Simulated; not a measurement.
**C2H5FSSi: vertical energies of changing the electron count from a Python script**

Wanted for C2H5FSSi: vertical energies of changing the electron count.

Computed with an electronic-structure code through its Python package. Level of theory: MP2/def2-SVPD.

**1. Starting point**

Bond lengths: C1–Si2 1.836 Å, Si2–F3 1.568 Å, Si2–C4 1.738 Å, Si2–S5 2.194 Å, C4–S5 1.663 Å, C1–H6 1.018 Å, C1–H7 1.108 Å, C1–H8 1.087 Å, C4–H9 1.147 Å, C4–H10 1.044 Å. Angles (14 of 19 angles, heavy atoms first): C1–Si2–F3 114.6°, C1–Si2–C4 130.5°, C1–Si2–S5 108.6°, F3–Si2–C4 114.0°, F3–Si2–S5 106.0°, C4–Si2–S5 48.4°, Si2–C4–S5 80.3°, Si2–S5–C4 51.3°, Si2–C1–H6 112.7°, Si2–C1–H7 110.1°, Si2–C1–H8 108.1°, Si2–C4–H9 115.4°, Si2–C4–H10 121.5°, S5–C4–H9 110.7°.

No structure file is read: the coordinates are typed or built in the script.

**2. The code**

Input file c2h5fssi.py:

```python
'''Removing and adding an electron on C2H5FSSi at fixed geometry.'''

import dft as az
from ase import Atoms


def total_energy(molecule, charge=0, unpaired=0):
    calc = (
        molecule.calculation()
        .basis(gaussian='def2-SVPD')
        .correlation('mp2')
        .scf(lower_state_search='light')
    )
    if charge:
        calc = calc.charge(charge)
    if unpaired:
        calc = calc.spin('collinear', total=unpaired)
    report = calc.run().report
    if report['published_state_doubts']:
        print('  doubts:', report['published_state_doubts'])
    return report['free_energy_ev']


def main() -> None:
    atoms = Atoms(['C', 'Si', 'F', 'C', 'S', 'H', 'H', 'H', 'H', 'H'], positions=[
        [0.3845, -0.9859, 1.2182],
        [0.4844, -0.0217, -0.3412],
        [1.9416, 0.3405, -0.7935],
        [-0.7594, 0.7708, -1.26],
        [-0.5492, 1.8909, -0.0485],
        [0.9224, -1.8495, 1.1822],
        [0.7151, -0.3632, 2.0727],
        [-0.6611, -1.2119, 1.4083],
        [-1.7996, 0.2916, -1.1942],
        [-0.5956, 1.0873, -2.2411],
    ])
    system = az.Crystal.molecule_from_ase(atoms)

    # total-energy differences at one geometry
    parent = total_energy(system, 0, 0)
    cation = total_energy(system, 1, 1)
    print(f'E(N)   = {parent:.5f} eV')
    print(f'E(N-1) = {cation:.5f} eV  (1 unpaired)')
    print(f'vertical ionisation energy {cation - parent:.3f} eV')
    anion = total_energy(system, -1, 1)
    print(f'E(N+1) = {anion:.5f} eV  (1 unpaired)')
    print(f'vertical electron affinity {parent - anion:.3f} eV' + ('' if anion < parent else ' (unbound in this basis)'))
    print(f'fundamental gap IP - EA = {cation + anion - 2 * parent:.3f} eV')


if __name__ == '__main__':
    main()
```

**3. Running it**

On the command line:

```bash
> python c2h5fssi.py
```

Output:

```text
E(N)   = -23536.48276 eV
E(N-1) = -23528.07719 eV  (1 unpaired)
vertical ionisation energy 8.406 eV
E(N+1) = -23535.96899 eV  (1 unpaired)
vertical electron affinity -0.514 eV (unbound in this basis)
fundamental gap IP - EA = 8.919 eV
```

Run time: 38 s. Hardware: 1 thread of Arm Neoverse V1, shared host; peak memory 0.6 GiB.

**4. The runs side by side**

The 3 runs, in the order started:

| run | system | unpaired or total moment | energy (eV) | <S²> | iterations in all | CPU time (s) |
| --- | --- | --- | --- | --- | --- | --- |
| 1 | C2H5FSSi | not set | -23536.4828 | 0.00 | 14 | 5.4 |
| 2 | C2H5FSSi, charge +1 | 1 | -23528.0772 | 0.76 | 34 | 17 |
| 3 | C2H5FSSi, charge -1 | 1 | -23535.9690 | 0.75 | 39 | 15 |

Totals carry meaning only in balanced differences at one level of theory.

**5. Outcome**

| quantity | value |
| --- | --- |
| vertical ionisation energy | 8.406 eV |
| vertical electron affinity | -0.514 eV |
| runs compared | 3 |

**Reading.** The ionisation energy is a difference of two total energies at the neutral geometry. The added electron isn't bound in this basis, so the negative affinity reflects the basis as much as the molecule. At this unrelaxed geometry removing an electron costs 8.41 eV and an added one is unbound in this basis (by 0.51 eV). Notes:
- The geometry is a force-field or estimated start, not a minimum of this method, and the basis set is short of its limit. All parts are taken at fixed geometry, without zero-point energy. At an unrelaxed start these energies can be a whole eV from those at the minimum, and a small affinity can change sign.
- A negative electron affinity means that the anion is unbound here; its size hangs on the basis and tends to about zero as the basis grows, and so does its part in any gap built on it.
